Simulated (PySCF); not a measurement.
**One shape, several levels: BSiH3ClO (SMILES [SiH3]O[B]Cl)**

Wanted: a comparison of 4 runs (UMP2/pc-0, UMP2/pc-1, UMP2/aug-pc-1, UMP2/pc-2) of BSiH3ClO. The job is set up through a Python script.

Program for the calculation: PySCF 2.14.0.

### Step 1. Starting point

BSiH3ClO: 7 atoms, total charge 0, spin state doublet. SMILES: `[SiH3]O[B]Cl`. The coordinates come from a PBE0-D4/def2-TZVP relaxation. This is one conformer, not always the lowest.

Bond lengths: Si1–O2 1.667 Å, O2–B3 1.324 Å, B3–Cl4 1.747 Å, Si1–H5 1.480 Å, Si1–H6 1.482 Å, Si1–H7 1.480 Å. Angles: Si1–O2–B3 133.9°, O2–B3–Cl4 123.5°, O2–Si1–H5 107.1°, O2–Si1–H6 109.9°, O2–Si1–H7 107.2°, H5–Si1–H6 110.9°, H5–Si1–H7 110.6°, H6–Si1–H7 110.9°.

### Step 2. The energy at UMP2/pc-0 (run 1)

Contents of calc.py:

```python
from pyscf import gto, mp

mol = gto.Mole()
mol.atom = '''
Si  -0.573000   0.775400   0.374800
O    0.044900  -0.648400  -0.233600
B    1.256200  -1.042100  -0.596600
Cl   1.605000  -2.636800  -1.219100
H   -1.201300   0.456800   1.676100
H    0.515600   1.766600   0.541200
H   -1.586300   1.260400  -0.588400
'''
mol.charge = 0
mol.spin = 1
mol.basis = 'pc-0'
mol.max_memory = 1860
mol.verbose = 4
mol.build()

mf = mol.UHF()
mf.conv_tol = 1e-10
mf.kernel()
if not mf.converged:
    mf = mf.newton().run(mf.mo_coeff, mf.mo_occ)

pt = mp.MP2(mf, frozen=12).run()
e_final = pt.e_tot
print(f'total energy: {e_final:.8f} hartree')
```

On the command line:

```
OMP_NUM_THREADS=1 python calc.py
```

Output:

```text
PySCF version 2.14.0

[... 95 lines left out ...]
converged SCF energy = -849.096047649352  <S^2> = 0.75372893  2S+1 = 2.0037255
[... 1 line left out ...]
******** <class 'pyscf.mp.ump2.UMP2'> ********
nocc = (np.int64(12), np.int64(11)), nmo = (38, 38)
frozen orbitals 12
E(UMP2) = -849.318733601623  E_corr = -0.222685952270992
E(SCS-UMP2) = -849.318492731576  E_corr = -0.222445082224255
E_corr(same-spin) = -0.0516669928856941
E_corr(oppo-spin) = -0.171018959385298
total energy: -849.31873360 hartree
```

Wall time 0.85 s (1 thread of Arm Neoverse V2, shared host); peak memory 0.13 GiB.

### Step 3. A single-point energy at UMP2/pc-1 (run 2)

Contents of mol.xyz:

```xyz
7
BClH3OSi
Si    -0.573000     0.775400     0.374800
O      0.044900    -0.648400    -0.233600
B      1.256200    -1.042100    -0.596600
Cl     1.605000    -2.636800    -1.219100
H     -1.201300     0.456800     1.676100
H      0.515600     1.766600     0.541200
H     -1.586300     1.260400    -0.588400
```

Contents of run.py:

```python
from pyscf import gto, mp

system = gto.Mole()
system.atom = 'mol.xyz'
system.verbose = 4
system.basis = 'pc-1'
system.charge = 0
system.max_memory = 1860
system.spin = 1
system.build()

mf = system.UHF()
mf.conv_tol = 1e-10
mf.kernel()
if not mf.converged:
    mf = mf.newton().run(mf.mo_coeff, mf.mo_occ)

pt = mp.MP2(mf, frozen=12).run()
e_tot = pt.e_tot
print('E = %.10f Eh' % e_tot)
```

On the command line:

```
OMP_NUM_THREADS=1 python run.py
```

Output:

```text
PySCF version 2.14.0

[... 95 lines left out ...]
converged SCF energy = -849.746259555368  <S^2> = 0.75408697  2S+1 = 2.0040828
[... 1 line left out ...]
******** <class 'pyscf.mp.ump2.UMP2'> ********
nocc = (np.int64(12), np.int64(11)), nmo = (67, 67)
frozen orbitals 12
E(UMP2) = -850.216136985095  E_corr = -0.469877429726602
E(SCS-UMP2) = -850.208773614627  E_corr = -0.462514059258856
E_corr(same-spin) = -0.116929449707384
E_corr(oppo-spin) = -0.352947980019218
E = -850.2161369851 Eh
```

Run time: 2.1 s. Hardware: 1 thread of Arm Neoverse V2, shared host; peak memory 0.18 GiB.

Run 3 isn't shown in full; the table further down has it.

### Step 4. A single-point energy at UMP2/pc-2 (run 4)

Contents of input.py:

```python
from pyscf import gto, scf, mp

mol = gto.M(
    atom='''
Si    -1.082813     1.465294     0.708269
O      0.084849    -1.225298    -0.441440
B      2.373874    -1.969284    -1.127411
Cl     3.033010    -4.982830    -2.303765
H     -2.270128     0.863227     3.167370
H      0.974343     3.338390     1.022720
H     -2.997673     2.381811    -1.111915
''',
    basis='pc-2',
    spin=1,
    max_memory=1860,
    verbose=4,
    unit='bohr',
)

mf = scf.UHF(mol)
mf.conv_tol = 1e-10
mf.kernel()
if not mf.converged:
    mf = mf.newton().run(mf.mo_coeff, mf.mo_occ)

pt = mp.MP2(mf, frozen=12).run()
e_final = pt.e_tot
print(f'total energy: {e_final:.8f} hartree')
```

On the command line:

```
OMP_NUM_THREADS=1 python input.py
```

Output:

```text
PySCF version 2.14.0

[... 99 lines left out ...]
converged SCF energy = -849.869067195731  <S^2> = 0.75459954  2S+1 = 2.0045943
[... 1 line left out ...]
******** <class 'pyscf.mp.ump2.UMP2'> ********
nocc = (np.int64(12), np.int64(11)), nmo = (158, 158)
frozen orbitals 12
E(UMP2) = -850.463714406209  E_corr = -0.594647210478176
E(SCS-UMP2) = -850.460985947042  E_corr = -0.591918751311019
E_corr(same-spin) = -0.140374501457067
E_corr(oppo-spin) = -0.454272709021109
total energy: -850.46371441 hartree
```

Run time: 54 s. Hardware: 1 thread of Arm Neoverse V2, shared host; peak memory 1.6 GiB.

### Step 5. The series

```csv
run,level,energy (Eh),dipole moment (D) of the reference,HOMO energy (eV),LUMO energy (eV),wall time
1,UMP2/pc-0,-849.318734,3.81,-9.58,2.87,0.85 s
2,UMP2/pc-1,-850.216137,2.66,-9.59,2.23,2.1 s
3,UMP2/aug-pc-1,-850.251455,2.26,-9.52,0.71,10 s
4,UMP2/pc-2,-850.463714,2.29,-9.51,1.74,54 s
```

Convergence of the total energy of doublet BSiH3ClO with the basis set, against the last point:

```csv
basis set,from the last (mEh),wall time
pc-0,+1144.981,0.85 s
pc-1,+247.577,2.1 s
aug-pc-1,+212.260,10 s
pc-2,+0.000,54 s
```

Convergence of the dipole moment (Hartree–Fock density) of doublet BSiH3ClO with the basis set, against the last point:

```csv
basis set,from the last (D),wall time
pc-0,+1.5180,0.85 s
pc-1,+0.3739,2.1 s
aug-pc-1,-0.0291,10 s
pc-2,+0.0000,54 s
```

### Step 6. Outcome

| quantity | value |
| --- | --- |
| run 4: total energy | -850.46371 Eh |
| run 4: dipole moment (Hartree–Fock density) | 2.29 D |
| run 4: HOMO energy (Hartree–Fock orbitals) (highest over α and β) | -9.51 eV |
| run 4: LUMO energy (Hartree–Fock orbitals) (lowest over α and β) | 1.74 eV |
| run 4: correlation energy (12 core orbitals frozen) | -594.6 mEh |
| run 4: ⟨S²⟩ of the reference determinant | 0.755 |

In words: Over the runs the total energy spans 31.157 eV. All runs together took 68 s, the longest 54 s.
